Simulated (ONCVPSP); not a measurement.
# Ta: generating and testing an ONCV potential

Aim: build the potential from the settings below, then test how well it stands in for the atom: other configurations, scattering, ghost states and the plane-wave cutoff that it needs.

Method: ONCVPSP 4.0.1.1 (patched build), PBEsol, scalar-relativistic.

## Step 1: Starting point

Typed settings, in words:

```json
{"element": "tantalum (Ta, Z = 73)", "type": "optimised norm-conserving Vanderbilt (ONCV)", "frozen core": "[Kr] 4d10", "valence charge": "27", "reference configuration": "4f14 5s2 5p6 5d3.5 6s1.5", "partial waves": "5s+6s: rc 2.05 bohr, ncon 4, nbas 8, qcut 6.4 1/bohr, 2 projectors; 5p: rc 1.30 bohr, ncon 3, nbas 7, qcut 7.2 1/bohr, 1 projector; 5d: rc 3.10 bohr, ncon 5, nbas 9, qcut 4.4 1/bohr, 2 projectors, debl 3 Ha; 4f: rc 0.95 bohr, ncon 4, nbas 9, qcut 20.7 1/bohr, 2 projectors, debl 3.9 Ha", "local potential": "polynomial inside 0.90 bohr (lpopt 4, dvloc0 6 Ha)", "core correction": "Teter function, fcfact 5.25, rcfact 1.7"}
```

## Step 2: Generation

Ta.dat

```
# ATOM AND REFERENCE CONFIGURATION
# atsym  z   nc   nv     iexc    psfile
  Ta 73.00    9    5  -116133      upf
#
#   n    l    f
    1    0    2.00
    2    0    2.00
    2    1    6.00
    3    0    2.00
    3    1    6.00
    3    2   10.00
    4    0    2.00
    4    1    6.00
    4    2   10.00
    4    3   14.00
    5    0    2.00
    5    1    6.00
    5    2    3.50
    6    0    1.50
#
# PSEUDOPOTENTIAL AND OPTIMIZATION
# lmax
    3
#
#   l,   rc,      ep,       ncon, nbas, qcut
    0    2.05    0.00    4    8    6.40
    1    1.30    0.00    3    7    7.20
    2    3.10    0.00    5    9    4.40
    3    0.95    0.00    4    9   20.70
#
# LOCAL POTENTIAL
# lloc, lpopt,  rc(5),   dvloc0
    4    4    0.90    6.00
#
# VANDERBILT-KLEINMAN-BYLANDER PROJECTORs
# l, nproj, debl
    0    2    0.60
    1    1    2.10
    2    2    3.00
    3    2    3.90
#
# MODEL CORE CHARGE
# icmod, fcfact, rcfact
    3    5.25    1.70
#
# LOG DERIVATIVE ANALYSIS
# epsh1, epsh2, depsh
   -4.00    5.00    0.02
#
# OUTPUT GRID
# rlmax, drl
    6.00    0.01
#
# TEST CONFIGURATIONS
# ncnf
    4
# nvcnf
#   n    l    f
    5
    4    3   14.00
    5    0    2.00
    5    1    6.00
    5    2    3.00
    6    0    2.00
#
    5
    4    3   14.00
    5    0    2.00
    5    1    6.00
    5    2    3.00
    6    0    1.00
#
    5
    4    3   14.00
    5    0    2.00
    5    1    6.00
    5    2    3.00
    6    0    0.00
#
    5
    4    3   14.00
    5    0    2.00
    5    1    6.00
    5    2    3.00
    6    0    1.50
#
```

Command:

```sh
$ oncvpsp.x < Ta.dat > Ta.out
```

The output, Ta.out (without the consistency checks and plot data):

```text
ONCVPSP  (Optimized Norm-Conservinng Vanderbilt PSeudopotential)
scalar-relativistic version 4.0.1.1, modified

#   n    l    f        energy (Ha)
    1    0    2.00    -2.4749215E+03
    2    0    2.00    -4.2519875E+02
    2    1    6.00    -3.7263334E+02
    3    0    2.00    -9.7371926E+01
    3    1    6.00    -8.1740656E+01
    3    2   10.00    -6.3500976E+01
    4    0    2.00    -1.9814295E+01
    4    1    6.00    -1.4686627E+01
    4    2   10.00    -8.1261870E+00
    4    3   14.00    -8.7556769E-01
    5    0    2.00    -2.6508083E+00
    5    1    6.00    -1.4178968E+00
    5    2    3.50    -1.1414268E-01
    6    0    1.50    -1.9155642E-01

Reference configufation results
  iterations    28
  all-electron total energy (Ha)   -1.55998727D+04

Begin loop to  construct optimized pseudo wave functions
and semi-local pseudopoentials for all angular momenta

Calculating optimized projector #   1

 for l=   0

    Fraction of norm inside rc  0.983525
    Optimizing pswf for qcut=   6.41 a_B^-1,  ecut=  20.54 Ha
    Residual kinetic energy error=  4.56D-07 Ha

    Energy error per electron        Cutoff
         Ha          eV             Ha
         0.01000     0.27211        5.21
         0.00100     0.02721       12.43
         0.00010     0.00272       15.56
         0.00001     0.00027       17.85

Calculating optimized projector #   2

 for l=   0

    Fraction of norm inside rc  0.110264
    Optimizing pswf for qcut=   6.41 a_B^-1,  ecut=  20.54 Ha
    Residual kinetic energy error=  1.92D-06 Ha

    Energy error per electron        Cutoff
         Ha          eV             Ha
         0.01000     0.27211        4.08
         0.00100     0.02721       12.22
         0.00010     0.00272       15.95
         0.00001     0.00027       18.73

Calculating optimized projector #   1

 for l=   1

    Fraction of norm inside rc  0.552218
    Optimizing pswf for qcut=   7.20 a_B^-1,  ecut=  25.95 Ha
    Residual kinetic energy error=  5.96D-04 Ha

    Energy error per electron        Cutoff
         Ha          eV             Ha
         0.01000     0.27211       17.78
         0.00100     0.02721       24.35
         0.00010     0.00272       87.88
         0.00001     0.00027      154.02

   Wellstate for l =  2  n =  9
     eigenvalue =   2.8859
     asymptotic potential =   3.3859
     half-point radius =  5.8130

Calculating optimized projector #   1

 for l=   2

    Fraction of norm inside rc  0.798621
    Optimizing pswf for qcut=   4.40 a_B^-1,  ecut=   9.70 Ha
    Residual kinetic energy error=  1.07D-04 Ha

    Energy error per electron        Cutoff
         Ha          eV             Ha
         0.01000     0.27211        6.55
         0.00100     0.02721        8.30
         0.00010     0.00272        9.93
         0.00001     0.00027       28.09

Calculating optimized projector #   2

 for l=   2

    Fraction of norm inside rc  0.154690
    Optimizing pswf for qcut=   4.40 a_B^-1,  ecut=   9.70 Ha
    Residual kinetic energy error=  4.81D-03 Ha

    Energy error per electron        Cutoff
         Ha          eV             Ha
         0.01000     0.27211        8.93
         0.00100     0.02721       17.23
         0.00010     0.00272       36.96
         0.00001     0.00027       41.53

   Wellstate for l =  3  n =  6
     eigenvalue =   3.0244
     asymptotic potential =   3.5244
     half-point radius =  2.9091

Calculating optimized projector #   1

 for l=   3

    Fraction of norm inside rc  0.852337
    Optimizing pswf for qcut=  20.72 a_B^-1,  ecut= 214.65 Ha
    Residual kinetic energy error=  2.37D-07 Ha

    Energy error per electron        Cutoff
         Ha          eV             Ha
         0.01000     0.27211      147.21
         0.00100     0.02721      167.01
         0.00010     0.00272      183.16
         0.00001     0.00027      196.33

Calculating optimized projector #   2

 for l=   3

    Fraction of norm inside rc  0.039077
    Optimizing pswf for qcut=  20.72 a_B^-1,  ecut= 214.65 Ha
    Residual kinetic energy error=  2.08D-07 Ha

    Energy error per electron        Cutoff
         Ha          eV             Ha
         0.01000     0.27211      131.01
         0.00100     0.02721      156.79
         0.00010     0.00272      177.70
         0.00001     0.00027      193.77

Construct Vanderbilt / Kleinmman-Bylander projectors

B matrix Hermiticity error, ll=   0
   1   2    2.9606E-04

  Orthonormal projector coefficients  1.0370E+01  1.9766E+00

B matrix Hermiticity error, ll=   2
   1   2   -1.3741E-04

  Orthonormal projector coefficients  6.0437E+00 -9.2250E-01

B matrix Hermiticity error, ll=   3
   1   2   -9.8323E-04

  Orthonormal projector coefficients -4.6604E+01 -1.3657E+01

Model core correction analysis
  based on d2Exc/dn_idn_j

d2excae - all-electron derivatives

   -2.376657D-02   -1.159339D-02   -8.250722D-03   -2.539330D-03
   -8.614948D-04
   -1.159324D-02   -2.716106D-02   -2.371343D-02   -9.088843D-03
   -1.560658D-03
   -8.250618D-03   -2.371344D-02   -2.393658D-02   -1.267874D-02
   -2.724368D-03
   -2.539303D-03   -9.088871D-03   -1.267871D-02   -1.745141D-02
   -1.491450D-02
   -8.614810D-04   -1.560617D-03   -2.724151D-03   -1.491081D-02
   -2.521710D-02

d2excps - pseudofunction derivatives with no core correction

   -4.492522D-02   -2.134085D-02   -1.062999D-02   -2.133839D-03
   -1.569383D-03
   -2.134099D-02   -2.469709D-02   -2.218879D-02   -7.676095D-03
   -1.522981D-03
   -1.062992D-02   -2.218862D-02   -2.517959D-02   -1.245274D-02
   -2.582068D-03
   -2.133810D-03   -7.676022D-03   -1.245263D-02   -1.876852D-02
   -1.511967D-02
   -1.569387D-03   -1.522852D-03   -2.581835D-03   -1.511607D-02
   -2.519561D-02

rms 2nd derivative error    5.171445E-03

rmatch, rhocmatch    0.6468   56.9724

Teter function model core charge with specified parameters

d2excps - pseudofunction derivatives with core correction

   -2.458139D-02   -1.186950D-02   -6.632151D-03   -1.699465D-03
   -8.785194D-04
   -1.186949D-02   -1.599849D-02   -1.632485D-02   -6.872405D-03
   -1.038668D-03
   -6.632090D-03   -1.632470D-02   -2.032425D-02   -1.174298D-02
   -2.329083D-03
   -1.699431D-03   -6.872304D-03   -1.174282D-02   -1.870197D-02
   -1.509485D-02
   -8.785042D-04   -1.038605D-03   -2.328849D-03   -1.509125D-02
   -2.516126D-02

rms 2nd derivative error    3.276404E-03

Pseudoatom total energy -333.792395

Diagnostic tests using Vanderbilt-Kleinman-Bylander pseudopotentials
  1 or more projectors used as specified by nproj input data

   l    rcore       rmatch      e in        delta e   norm test  slope test

   0   2.0520621   2.1143672  -2.6508083   0.0000017   1.0002026   1.0001840
   0   2.0520621   2.1143672  -0.1915564   0.0000012   1.0000261   1.0000209

   1   1.3023987   1.3419424  -1.4178968   0.0000806   1.0000018   1.0001808

   2   3.1006388   3.1947809  -0.1141427  -0.0000002   1.0000214   1.0000242
   2   3.1006388   3.1947809   2.8858573   0.0000182   1.0000413   1.0000413

   3   0.9542210   0.9831932  -0.8755677  -0.0000015   1.0004903   1.0004892
   3   0.9542210   0.9831932   3.0244323   0.0002206   1.0007379   1.0007379

 Testing for bound ghosts
   n   l    E NL Schr. Eq   E Basis Diag.   E Cutoff

   1   0       -2.650807       -2.650767     63.06
   2   0       -0.191555       -0.172959     63.06

   2   1       -1.417816       -1.416767     90.72

   3   2       -0.114143       -0.113903     46.14

   4   3       -0.875569       -0.873715    542.58

 Testing for highly-localized positive-energy ghosts
       l    <radius>/rc     E Basis Diag.   E Cutoff

       0        0.576356        3.540660     63.06  WARNING - GHOST(+)

       2        0.871646        8.741468     46.14  WARNING - GHOST(+)

Test configuration 0

   n   l     f        eae           eps        diff
   1   0  2.0000-2474.92148839
   2   0  2.0000 -425.19874841
   2   1  6.0000 -372.63334026
   3   0  2.0000  -97.37192568
   3   1  6.0000  -81.74065591
   3   2 10.0000  -63.50097609
   4   0  2.0000  -19.81429501
   4   1  6.0000  -14.68662719
   4   2 10.0000   -8.12618701
   4   3 14.0000   -0.87556769   -0.87556921   -1.51D-06
   5   0  2.0000   -2.65080826   -2.65080655    1.71D-06
   5   1  6.0000   -1.41789679   -1.41781622    8.06D-05
   5   2  3.5000   -0.11414268   -0.11414291   -2.26D-07
   6   0  1.5000   -0.19155642   -0.19155519    1.23D-06

    Total energies and differences
      AE_ref= -1.55998727D+04  AE_tst= -1.55998727D+04  dif=  0.00D+00
      PS_ref= -3.33792395D+02  PS_tst= -3.33792395D+02  dif=  6.32D-10
      PSP excitation error= -6.32D-10

Test configuration 1

   n   l     f        eae           eps        diff
   1   0  2.0000-2474.95329610
   2   0  2.0000 -425.23221155
   2   1  6.0000 -372.66675161
   3   0  2.0000  -97.40491763
   3   1  6.0000  -81.77364814
   3   2 10.0000  -63.53412610
   4   0  2.0000  -19.84736048
   4   1  6.0000  -14.71977069
   4   2 10.0000   -8.15949377
   4   3 14.0000   -0.90886811   -0.90479543    4.07D-03
   5   0  2.0000   -2.68386489   -2.68157888    2.29D-03
   5   1  6.0000   -1.44852857   -1.44758431    9.44D-04
   5   2  3.0000   -0.13305646   -0.13256562    4.91D-04
   6   0  2.0000   -0.20104675   -0.20123962   -1.93D-04

    Total energies and differences
      AE_ref= -1.55998727D+04  AE_tst= -1.55999090D+04  dif= -3.63D-02
      PS_ref= -3.33792395D+02  PS_tst= -3.33828967D+02  dif= -3.66D-02
      PSP excitation error=  2.34D-04

Test configuration 2

   n   l     f        eae           eps        diff
   1   0  2.0000-2475.22065207
   2   0  2.0000 -425.49777891
   2   1  6.0000 -372.93238287
   3   0  2.0000  -97.67060523
   3   1  6.0000  -82.03933869
   3   2 10.0000  -63.79970284
   4   0  2.0000  -20.11310129
   4   1  6.0000  -14.98547570
   4   2 10.0000   -8.42508333
   4   3 14.0000   -1.17436111   -1.17439376   -3.27D-05
   5   0  2.0000   -2.94938407   -2.94922483    1.59D-04
   5   1  6.0000   -1.71468639   -1.71455869    1.28D-04
   5   2  3.0000   -0.38708451   -0.38680876    2.76D-04
   6   0  1.0000   -0.42848476   -0.42864623   -1.61D-04

    Total energies and differences
      AE_ref= -1.55998727D+04  AE_tst= -1.55995965D+04  dif=  2.76D-01
      PS_ref= -3.33792395D+02  PS_tst= -3.33516134D+02  dif=  2.76D-01
      PSP excitation error= -3.15D-05

Test configuration 3

   n   l     f        eae           eps        diff
   1   0  2.0000-2475.53019363
   2   0  2.0000 -425.80487387
   2   1  6.0000 -373.23957773
   3   0  2.0000  -97.97747807
   3   1  6.0000  -82.34621868
   3   2 10.0000  -64.10648313
   4   0  2.0000  -20.42005018
   4   1  6.0000  -15.29240130
   4   2 10.0000   -8.73188249
   4   3 14.0000   -1.48090065   -1.48666960   -5.77D-03
   5   0  2.0000   -3.25551570   -3.25846213   -2.95D-03
   5   1  6.0000   -2.02035430   -2.02167270   -1.32D-03
   5   2  3.0000   -0.67342967   -0.67367159   -2.42D-04

    Total energies and differences
      AE_ref= -1.55998727D+04  AE_tst= -1.55990461D+04  dif=  8.27D-01
      PS_ref= -3.33792395D+02  PS_tst= -3.32965205D+02  dif=  8.27D-01
      PSP excitation error= -5.56D-04

Test configuration 4

   n   l     f        eae           eps        diff
   1   0  2.0000-2475.08103774
   2   0  2.0000 -425.35913382
   2   1  6.0000 -372.79370162
   3   0  2.0000  -97.53194018
   3   1  6.0000  -81.90067167
   3   2 10.0000  -63.66109098
   4   0  2.0000  -19.97440832
   4   1  6.0000  -14.84679939
   4   2 10.0000   -8.28646637
   4   3 14.0000   -1.03581195   -1.03362345    2.19D-03
   5   0  2.0000   -2.81087594   -2.80955239    1.32D-03
   5   1  6.0000   -1.57597456   -1.57537722    5.97D-04
   5   2  3.0000   -0.25534739   -0.25493912    4.08D-04
   6   0  1.5000   -0.31163795   -0.31177867   -1.41D-04

    Total energies and differences
      AE_ref= -1.55998727D+04  AE_tst= -1.55997812D+04  dif=  9.15D-02
      PS_ref= -3.33792395D+02  PS_tst= -3.33701013D+02  dif=  9.14D-02
      PSP excitation error=  1.04D-04
```

Run time: 8.8 s. Hardware: 1 thread of Neoverse-N1, shared host.

All-electron and pseudo partial waves u(r) = r·R(r), from the program's wave files:

```tsv
r (bohr)	5s AE	5s PS	5d AE	5d PS
0.155	0.4156	0.2385	0.1535	0.0026
0.310	-0.5005	0.4662	-0.2252	0.0200
0.465	-0.3687	0.6698	-0.2605	0.0635
0.620	0.3736	0.8334	-0.0480	0.1377
0.775	0.9096	0.9412	0.1988	0.2391
0.930	1.1185	0.9829	0.3995	0.3567
1.085	1.1022	0.9577	0.5394	0.4755
1.240	0.9724	0.8758	0.6261	0.5809
1.395	0.8041	0.7560	0.6722	0.6618
1.550	0.6378	0.6202	0.6892	0.7116
1.705	0.4919	0.4877	0.6864	0.7291
1.860	0.3720	0.3715	0.6706	0.7180
2.015	0.2772	0.2772	0.6469	0.6864
2.170	0.2045	0.2044	0.6185	0.6443
2.325	0.1496	0.1496	0.5876	0.6006
2.480	0.1088	0.1087	0.5558	0.5605
2.635	0.0787	0.0787	0.5239	0.5250
2.790	0.0567	0.0567	0.4925	0.4927
2.945	0.0407	0.0407	0.4621	0.4621
3.100	0.0292	0.0292	0.4328	0.4328
3.255	0.0209	0.0208	0.4047	0.4047
3.410	0.0149	0.0149	0.3780	0.3779
3.565	0.0106	0.0106	0.3526	0.3526
3.720	0.0075	0.0075	0.3285	0.3285
3.875	0.0053	0.0053	0.3058	0.3058
4.030	0.0038	0.0038	0.2844	0.2844
```

Densities times 4π (e/bohr³); a dash where the program caps the true core:

```tsv
r (bohr)	pseudo valence	true core	model core
0.155	10.13	–	280.9
0.465	138.7	220.4	168.2
0.775	28.95	17.86	56.98
1.085	11.12	0.9306	9.274
1.395	4.726	0.04961	0.4242
1.705	1.976	0.002814	0.002102
2.015	0.8866	0.0001688	0.001981
2.325	0.4454	1.058e-05	0.0002139
2.635	0.2571	7.203e-07	4.486e-05
2.945	0.1629	0	2.921e-05
3.255	0.1068	0	7.393e-07
3.565	0.07084	0	0
3.875	0.04701	0	0
```

## Step 3: The configuration tests of the same run

Energies count from the reference configuration 4f14 5s2 5p6 5d3.5 6s1.5; the error is all-electron less pseudo.

| valence configuration | charge | ΔE all-electron (eV) | error AE − PS (meV) |
| --- | --- | --- | --- |
| 4f14 5s2 5p6 5d3 6s2 | 0 | -0.989 | +6.4 |
| 4f14 5s2 5p6 5d3 6s1 | +1 | 7.517 | -0.9 |
| 4f14 5s2 5p6 5d3 6s0 | +2 | 22.494 | -15 |
| 4f14 5s2 5p6 5d3 6s1.5 | +0.5 | 2.489 | +2.8 |

## Step 4: Logarithmic derivatives

Taken from the files of the generation run. The phase is arctan(r·R′/R) of the radial function R, unwrapped, with energies in Ha. A pole is an energy at which the radial function vanishes at the test radius. The pseudo phase is shifted by a multiple of π to meet the all-electron one at the reference energy. Levels narrower than the energy grid can be missing from the poles. The last column is the largest difference on the grid between −0.5 and +0.5 Ha.

| channel | radius (bohr) | reference (Ha) | poles AE | poles PS | window around the reference with phases within 0.05 rad (Ha) | largest difference near zero (rad) |
| --- | --- | --- | --- | --- | --- | --- |
| s | 2.08 | -0.19 | -2.53, 3.37 | -2.53, 2.98, 4.22 | below 3.1 | 0.001 |
| p | 1.32 | -1.42 | 2.21 | 1.67 | below 2.1 | 0.011 |
| d | 3.14 | -0.11 | 0.06, 2.15 | 0.06, 2.17 | below 0.6 | 0.010 |
| f | 0.97 | -0.88 | 0.46 | 0.46 | the whole range | 0.000 |

Phases (rad) along the scan:

```tsv
E (Ha)	p AE	p PS	d AE	d PS
-3.98	0.776	0.754	1.443	1.443
-3.50	0.542	0.516	1.433	1.433
-3.02	0.176	0.150	1.421	1.421
-2.54	-0.297	-0.312	1.405	1.405
-2.06	-0.714	-0.718	1.383	1.383
-1.58	-0.993	-0.993	1.349	1.349
-1.10	-1.169	-1.169	1.287	1.288
-0.62	-1.284	-1.287	1.118	1.119
-0.14	-1.365	-1.372	-1.043	-1.043
0.34	-1.426	-1.436	-1.864	-1.854
0.82	-1.473	-1.490	-3.417	-3.293
1.30	-1.512	-1.536	-4.467	-4.451
1.78	-1.544	-1.581	-4.641	-4.636
2.26	-1.574	-1.629	-4.731	-4.729
2.74	-1.601	-1.687	-4.820	-4.820
3.22	-1.626	-1.770	-5.027	-5.022
3.70	-1.651	-1.933	-6.956	-6.780
4.18	-1.677	-2.460	-7.651	-7.614
4.66	-1.704	-3.876	-7.763	-7.739
```

## Step 5: Plane-wave cutoff and ghosts

Read off the output, the cutoffs (Ha) at which the residual kinetic energy of the hardest occupied pseudo-wave falls to 1 and 0.1 mHa per electron: 167 Ha and 183 Ha.

The program's own ghost test: no bound ghost flagged; GHOST(+) flagged for s at 96.3 eV, d at 237.9 eV.

Cutoff (Ha) at which the first wave of each channel reaches a given error (Ha per electron):

```tsv
error	s	p	d	f
1.0e-02	5.2	17.8	6.6	147.2
3.2e-03	10.2	21.4	7.4	157.4
1.0e-03	12.4	24.3	8.3	167.0
3.2e-04	14.0	37.5	9.1	175.9
1.0e-04	15.6	87.9	9.9	183.2
3.2e-05	16.7	106.0	18.6	190.9
1.0e-05	17.8	154.0	28.1	196.3
```

## Step 6: What came out

| quantity | value |
| --- | --- |
| cutoffs for 1 and 0.1 mHa per electron, occupied waves | 167 Ha and 183 Ha |
| bound ghosts | none found |
| GHOST(+) flags | s at 96 eV, d at 238 eV |
| largest test error (AE − PS) | -15 meV, for 4f14 5s2 5p6 5d3 6s0 |
| largest phase difference near zero energy, channels read | 0.011 rad |
| rms error of d²Exc/dn², without and with the model core | 5.17 and 3.28 mHa |

**Reading.** The worst unpolarised test, 4f14 5s2 5p6 5d3 6s0, is off by 15 meV on 22.5 eV; by total energies transferability rates as good. The potential is very hard: the looser tolerance needs 167 Ha. At the looser tolerance the 4f wave is the slowest; 5p needs 24 Ha. No bound ghost shows below the valence levels. Near zero energy the phases of the channels with partial waves agree within 0.011 rad. The program also flags highly localised states, GHOST(+) (s, d).
